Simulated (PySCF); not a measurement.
# TaBr₆ (-3): ligand-field states

Aim: compute the ligand-field states of TaBr₆ (-3).

Computed with PySCF 2.14.0 and routines of our own; the level stands in each step. Atoms count from 0.

## 1. The starting structure

7 atoms, charge -3, states of the metal's open shell are computed; geometry from: model geometry, bond lengths from ionic radii.

## 2. Ligand-field states: state-averaged CASSCF in water

What the job is given:

```
{"job": {"kind": "lf", "basis": {"metal": "x2c-TZVPall", "ligand": "x2c-SVPall"}, "nevpt": true, "solvent": "water"}, "charge": -3, "metal": "Ta", "open_shell": "d2"}
Ta     0.000000     0.000000     0.000000
Br     0.000000     0.000000     2.580000
Br     0.000000     0.000000    -2.580000
Br     2.580000     0.000000     0.000000
Br    -2.580000     0.000000     0.000000
Br     0.000000     2.580000     0.000000
Br    -0.000000    -2.580000     0.000000
```

With the program's defaults for keys left out, this is: state-averaged CASSCF of the metal d shell, SC-NEVPT2 on the averaged canonical orbitals, state-interaction spin-orbit coupling.

Launch:

```
$ OMP_NUM_THREADS=1 python lf_run.py task.json out
```

One launch serves the whole session: the jobs run in the order shown.

Log:

```text
basis functions 273, electrons 286, active (2e, 5o)
stage 1: DIIS on the effective Fock matrix, level shift 0.30
cycle   1  E = -31224.4779021229  dE = -3.122e+04  max|g| = 1.796e+00
cycle   2  E = -31223.7879471523  dE =  6.900e-01  max|g| = 1.134e+00
cycle   3  E = -31225.4680147160  dE = -1.680e+00  max|g| = 8.317e-01
cycle   4  E = -31226.3378510725  dE = -8.698e-01  max|g| = 3.181e-01
cycle   5  E = -31226.4786532888  dE = -1.408e-01  max|g| = 4.033e-02
cycle   6  E = -31226.4836614645  dE = -5.008e-03  max|g| = 2.111e-02
cycle   7  E = -31226.4851138777  dE = -1.452e-03  max|g| = 9.143e-03
cycle   8  E = -31226.4854849677  dE = -3.711e-04  max|g| = 4.499e-03
cycle   9  E = -31226.4855549377  dE = -6.997e-05  max|g| = 2.400e-03
cycle  10  E = -31226.4855725152  dE = -1.758e-05  max|g| = 1.598e-03
cycle  11  E = -31226.4855770841  dE = -4.569e-06  max|g| = 7.461e-04
cycle  12  E = -31226.4855782816  dE = -1.197e-06  max|g| = 3.672e-04
cycle  13  E = -31226.4855786004  dE = -3.189e-07  max|g| = 1.971e-04
cycle  14  E = -31226.4855786818  dE = -8.136e-08  max|g| = 1.047e-04
cycle  15  E = -31226.4855787041  dE = -2.235e-08  max|g| = 5.532e-05
cycle  16  E = -31226.4855787093  dE = -5.199e-09  max|g| = 2.900e-05
cycle  17  E = -31226.4855787107  dE = -1.350e-09  max|g| = 1.554e-05
cycle  18  E = -31226.4855787111  dE = -4.184e-10  max|g| = 7.998e-06
converged average energy = -31226.4855787111

 mult deg   label        CASSCF/cm-1   NEVPT2/cm-1
   3   3   3T1g                0.0           0.0
   1   3   1T2g             8222.8        6748.4
   1   2   1Eg              8297.9        6982.5
   1   1   1A1g            18976.4       15822.7
   3   3   3T2g            20842.5       22614.2
   3   3   3T1g            27734.2       27604.6
   1   3   1T2g            29344.8       29301.8
   1   3   1T1g            31400.5       31296.2
   3   1   3A2g            42933.6       46037.0
   1   2   1Eg             51413.7       52695.1
   1   1   1A1g            61145.0       59579.8

spin-orbit levels / cm-1
      0.00  x2  3T1g 0.95 1Eg 0.04
    173.54  x3  3T1g 0.95 1T2g 0.03
   2853.85  x3  3T1g 0.99
   3645.34  x1  3T1g 0.96 1A1g 0.03
   8502.81  x3  1T2g 0.94 3T1g 0.04
   8940.99  x2  1Eg 0.95 3T1g 0.04
  17759.36  x1  1A1g 0.93 3T1g 0.04 3T1g 0.04
  23528.49  x1  3T2g 1.00
  24042.53  x3  3T2g 0.95
  24819.49  x3  3T2g 0.95
  24900.43  x2  3T2g 0.93 3T1g 0.05
  28260.73  x1  3T1g 0.95 1A1g 0.04
  28827.46  x3  3T1g 0.96
  29311.37  x3  3T1g 0.62 1T2g 0.36
  30566.65  x2  3T1g 0.93 3T2g 0.05
  32235.94  x3  1T2g 0.62 3T1g 0.36
  33527.06  x3  1T1g 0.95
  48381.46  x3  3A2g 0.98
  54915.54  x2  1Eg 0.99
  61854.57  x1  1A1g 0.99
```

Wall time 2 min (1 thread of Arm Neoverse V1, shared host); peak memory 1.1 GiB.

Warnings kept with the result: strongly covalent, metal-shell active space is small for this complex.

Key values:

```csv
quantity,value
spin-orbit constant ζ,1850 cm⁻¹
```

Powder susceptibility:

```
T (K)  χT (cm³ K/mol)  μ(eff)
    2           0.002    0.12
    5           0.004    0.18
   10           0.009    0.26
   20           0.017    0.37
   30           0.026    0.45
   50           0.043    0.59
   75           0.064    0.72
  100           0.083    0.81
  150           0.113    0.95
  200           0.136    1.04
  250           0.155    1.11
  300           0.172    1.17
```

## 3. Ligand-field states: state-averaged CASSCF (axial bond length × 0.9) in water

What the job is given:

```
{"job": {"kind": "lf", "basis": {"metal": "x2c-TZVPall", "ligand": "x2c-SVPall"}, "nevpt": true, "solvent": "water", "reuse": true}, "charge": -3, "metal": "Ta", "open_shell": "d2"}
Ta     0.000000     0.000000     0.000000
Br     0.000000     0.000000     2.322000
Br     0.000000     0.000000    -2.322000
Br     2.580000     0.000000     0.000000
Br    -2.580000     0.000000     0.000000
Br     0.000000     2.580000     0.000000
Br    -0.000000    -2.580000     0.000000
```

Level: state-averaged CASSCF of the metal d shell, SC-NEVPT2 on the averaged canonical orbitals, state-interaction spin-orbit coupling.

Log:

```text
basis functions 273, electrons 286, active (2e, 5o)
start from the orbitals of the previous structure
stage 1: DIIS on the effective Fock matrix, level shift 0.30
cycle   1  E = -31220.5045182107  dE = -3.122e+04  max|g| = 7.260e+01
cycle   2  E = -31226.2158934771  dE = -5.711e+00  max|g| = 5.075e-01
cycle   3  E = -31226.3775605045  dE = -1.617e-01  max|g| = 1.206e-01
cycle   4  E = -31226.3995907654  dE = -2.203e-02  max|g| = 5.362e-02
cycle   5  E = -31226.4046292671  dE = -5.039e-03  max|g| = 2.660e-02
cycle   6  E = -31226.4059725518  dE = -1.343e-03  max|g| = 1.484e-02
cycle   7  E = -31226.4063311247  dE = -3.586e-04  max|g| = 8.685e-03
cycle   8  E = -31226.4064862539  dE = -1.551e-04  max|g| = 5.190e-03
cycle   9  E = -31226.4065531830  dE = -6.693e-05  max|g| = 2.847e-03
cycle  10  E = -31226.4065786987  dE = -2.552e-05  max|g| = 1.515e-03
cycle  11  E = -31226.4065873601  dE = -8.661e-06  max|g| = 8.575e-04
cycle  12  E = -31226.4065904997  dE = -3.140e-06  max|g| = 5.490e-04
cycle  13  E = -31226.4065918609  dE = -1.361e-06  max|g| = 4.510e-04
cycle  14  E = -31226.4065927374  dE = -8.765e-07  max|g| = 3.638e-04
cycle  15  E = -31226.4065933518  dE = -6.144e-07  max|g| = 2.871e-04
cycle  16  E = -31226.4065937357  dE = -3.839e-07  max|g| = 2.244e-04
cycle  17  E = -31226.4065939932  dE = -2.575e-07  max|g| = 1.685e-04
cycle  18  E = -31226.4065941612  dE = -1.680e-07  max|g| = 1.187e-04
cycle  19  E = -31226.4065942465  dE = -8.530e-08  max|g| = 8.175e-05
cycle  20  E = -31226.4065942891  dE = -4.260e-08  max|g| = 5.423e-05
cycle  21  E = -31226.4065943088  dE = -1.968e-08  max|g| = 3.463e-05
cycle  22  E = -31226.4065943167  dE = -7.927e-09  max|g| = 2.190e-05
cycle  23  E = -31226.4065943198  dE = -3.125e-09  max|g| = 1.387e-05
cycle  24  E = -31226.4065943211  dE = -1.244e-09  max|g| = 8.658e-06
converged average energy = -31226.4065943211

 mult deg   label        CASSCF/cm-1   NEVPT2/cm-1
   3   2   3Eg                 0.0           0.0
   3   1   3A2g             1758.1        1850.3
   1   1   1A1g             7234.7        5875.0
   1   2   1Eg              7553.0        6236.9
   1   1   1B2g             9522.6        8115.5
   1   1   1B1g             9517.5        8269.8
   1   1   1A1g            18807.4       15532.9
   3   2   3Eg             21627.8       23271.9
   3   1   3A2g            25735.6       25570.2
   3   1   3B2g            26376.3       26842.4
   1   2   1Eg             28740.2       28969.2
   1   1   1A2g            29300.7       29206.9
   3   2   3Eg             33163.9       31992.4
   1   1   1B2g            36371.6       34346.0
   1   2   1Eg             36483.7       35136.5
   3   1   3B1g            48277.2       50048.0
   1   1   1A1g            51682.8       52531.5
   1   1   1B1g            58402.4       57765.9
   1   1   1A1g            67698.7       64303.7

spin-orbit levels / cm-1
      0.00  x1  3Eg 0.96
    116.64  x1  3Eg 0.97
    735.66  x2  3Eg 0.76 3A2g 0.20 1Eg 0.04
    911.73  x1  3Eg 0.55 3A2g 0.37 1A1g 0.06
   2706.19  x1  3Eg 0.99
   3831.89  x2  3A2g 0.76 3Eg 0.22
   4200.15  x1  3A2g 0.56 3Eg 0.40 1A1g 0.04
   7786.56  x1  1A1g 0.92 3A2g 0.04
   7947.13  x2  1Eg 0.93 3A2g 0.04
   9739.63  x1  1B2g 0.96
  10035.05  x1  1B1g 0.96
  17397.28  x1  1A1g 0.93
  24303.08  x1  3Eg 0.98
  24369.35  x1  3Eg 0.98
  24788.22  x2  3Eg 0.89 3A2g 0.09
  25299.74  x1  3Eg 0.75 3A2g 0.21
  25516.38  x1  3Eg 0.94 1A2g 0.05
  27241.11  x2  3A2g 0.83 1Eg 0.10 3Eg 0.06
  27943.99  x1  3A2g 0.74 3Eg 0.22
  28426.35  x2  3B2g 0.95
  28436.03  x1  3B2g 0.95 3Eg 0.03
  30964.70  x2  1Eg 0.84 3A2g 0.07 3Eg 0.05
  31251.23  x1  1A2g 0.92 3Eg 0.05
  32849.26  x1  3Eg 0.97
  32944.95  x1  3Eg 0.96
  33733.50  x1  3Eg 0.68 1B2g 0.30
  33804.95  x2  3Eg 0.86 1Eg 0.07 1Eg 0.04
  34952.43  x1  3Eg 0.95 3B2g 0.04
  36998.85  x1  1B2g 0.68 3Eg 0.31
  37243.76  x2  1Eg 0.92 3Eg 0.06
```

It took 2.1 min on 1 thread of Arm Neoverse V1, shared host; peak memory 0.63 GiB.

Warnings kept with the result: an active orbital is not mainly the metal shell.

An active orbital is only 63 % metal, under the run's own bar for a metal shell, so levels, ζ, ground spin and magnetism of this run may not be those of the metal's shell and are not read here.

## 4. Ligand-field states: state-averaged CASSCF (axial bond length × 0.95) in water

Settings changed since step 3:

```diff
@@ -2,4 +2,4 @@
 Ta     0.000000     0.000000     0.000000
-Br     0.000000     0.000000     2.322000
-Br     0.000000     0.000000    -2.322000
+Br     0.000000     0.000000     2.451000
+Br     0.000000     0.000000    -2.451000
 Br     2.580000     0.000000     0.000000
```

Level: state-averaged CASSCF of the metal d shell, SC-NEVPT2 on the averaged canonical orbitals, state-interaction spin-orbit coupling.

Log:

```text
basis functions 273, electrons 286, active (2e, 5o)
start from the orbitals of the previous structure
stage 1: DIIS on the effective Fock matrix, level shift 0.30
cycle   1  E = -31223.9963684480  dE = -3.122e+04  max|g| = 4.366e+01
cycle   2  E = -31226.3875192474  dE = -2.391e+00  max|g| = 3.336e-01
cycle   3  E = -31226.4483414403  dE = -6.082e-02  max|g| = 8.349e-02
cycle   4  E = -31226.4542767781  dE = -5.935e-03  max|g| = 2.717e-02
cycle   5  E = -31226.4554474418  dE = -1.171e-03  max|g| = 1.080e-02
cycle   6  E = -31226.4557662001  dE = -3.188e-04  max|g| = 5.853e-03
cycle   7  E = -31226.4558797176  dE = -1.135e-04  max|g| = 3.606e-03
cycle   8  E = -31226.4559318206  dE = -5.210e-05  max|g| = 2.183e-03
cycle   9  E = -31226.4559538525  dE = -2.203e-05  max|g| = 1.328e-03
cycle  10  E = -31226.4559628748  dE = -9.022e-06  max|g| = 7.048e-04
cycle  11  E = -31226.4559662378  dE = -3.363e-06  max|g| = 3.978e-04
cycle  12  E = -31226.4559672295  dE = -9.917e-07  max|g| = 3.038e-04
cycle  13  E = -31226.4559676186  dE = -3.891e-07  max|g| = 2.280e-04
cycle  14  E = -31226.4559678035  dE = -1.849e-07  max|g| = 1.725e-04
cycle  15  E = -31226.4559679201  dE = -1.166e-07  max|g| = 1.275e-04
cycle  16  E = -31226.4559679913  dE = -7.123e-08  max|g| = 8.939e-05
cycle  17  E = -31226.4559680257  dE = -3.444e-08  max|g| = 6.208e-05
cycle  18  E = -31226.4559680441  dE = -1.836e-08  max|g| = 3.999e-05
cycle  19  E = -31226.4559680521  dE = -7.949e-09  max|g| = 2.499e-05
cycle  20  E = -31226.4559680552  dE = -3.191e-09  max|g| = 1.528e-05
cycle  21  E = -31226.4559680565  dE = -1.215e-09  max|g| = 9.186e-06
converged average energy = -31226.4559680565

 mult deg   label        CASSCF/cm-1   NEVPT2/cm-1
   3   2   3Eg                 0.0           0.0
   3   1   3A2g              730.9         761.9
   1   2   1Eg              7936.1        6530.8
   1   1   1A1g             7836.8        6549.7
   1   1   1B2g             8820.6        7343.2
   1   1   1B1g             8827.2        7519.6
   1   1   1A1g            18916.9       15672.1
   3   2   3Eg             21430.7       23129.8
   3   1   3B2g            24201.0       25601.2
   3   1   3A2g            26817.3       26705.4
   1   2   1Eg             29150.3       29248.9
   1   1   1A2g            30441.9       30379.2
   3   2   3Eg             30805.5       30422.7
   1   1   1B2g            33526.0       32778.0
   1   2   1Eg             34357.4       33900.9
   3   1   3B1g            46181.3       48897.9
   1   1   1A1g            52302.8       53431.2
   1   1   1B1g            55583.4       56185.4
   1   1   1A1g            64737.2       62885.6

spin-orbit levels / cm-1
      0.00  x1  3Eg 0.95 1B1g 0.03
    142.22  x1  3Eg 0.96
    444.70  x1  3A2g 0.53 3Eg 0.41 1A1g 0.05
    471.43  x2  3Eg 0.61 3A2g 0.34 1Eg 0.04
   2784.55  x1  3Eg 0.99
   3175.68  x2  3A2g 0.62 3Eg 0.37
   3793.29  x1  3Eg 0.55 3A2g 0.41 1A1g 0.03
   8257.81  x2  1Eg 0.94
   8468.26  x1  1A1g 0.94 3A2g 0.03
   9040.82  x1  1B2g 0.96
   9387.77  x1  1B1g 0.96 3Eg 0.03
  17583.69  x1  1A1g 0.93
  24225.20  x1  3Eg 0.97
  24341.24  x1  3Eg 0.97
  24786.52  x2  3Eg 0.92 3A2g 0.04
  25402.92  x1  3Eg 0.87 3A2g 0.10
  25448.32  x1  3Eg 0.96 1A2g 0.04
  27295.94  x2  3B2g 0.93
  27345.63  x1  3B2g 0.93 3Eg 0.04
  28290.12  x2  3A2g 0.83 1Eg 0.13
  28770.97  x1  3A2g 0.80 3Eg 0.09 3Eg 0.08
  30978.37  x2  1Eg 0.61 3Eg 0.29 3A2g 0.06
  31258.64  x1  3Eg 0.91 1A2g 0.09
  31700.21  x1  3Eg 0.89 3A2g 0.07
  32263.45  x1  3Eg 0.69 1B2g 0.30
  32622.90  x1  1A2g 0.87 3Eg 0.09 3Eg 0.04
  32788.56  x2  3Eg 0.63 1Eg 0.24 3A2g 0.06
  33450.84  x1  3Eg 0.95 3B2g 0.04
  35502.84  x1  1B2g 0.69 3Eg 0.30
  36075.98  x2  1Eg 0.93 3Eg 0.05
```

Wall time 2 min (1 thread of Arm Neoverse V1, shared host); peak memory 0.67 GiB.

Warnings kept with the result: strongly covalent, metal-shell active space is small for this complex.

Key values:

| quantity | value |
| --- | --- |
| spin-orbit constant ζ | 1812 cm⁻¹ |

Powder susceptibility:

```csv
T (K),χT (cm³ K/mol),μ(eff)
2,0.002,0.12
20,0.019,0.39
100,0.086,0.83
300,0.190,1.23
```

(Part 1 of 2 ends here.)
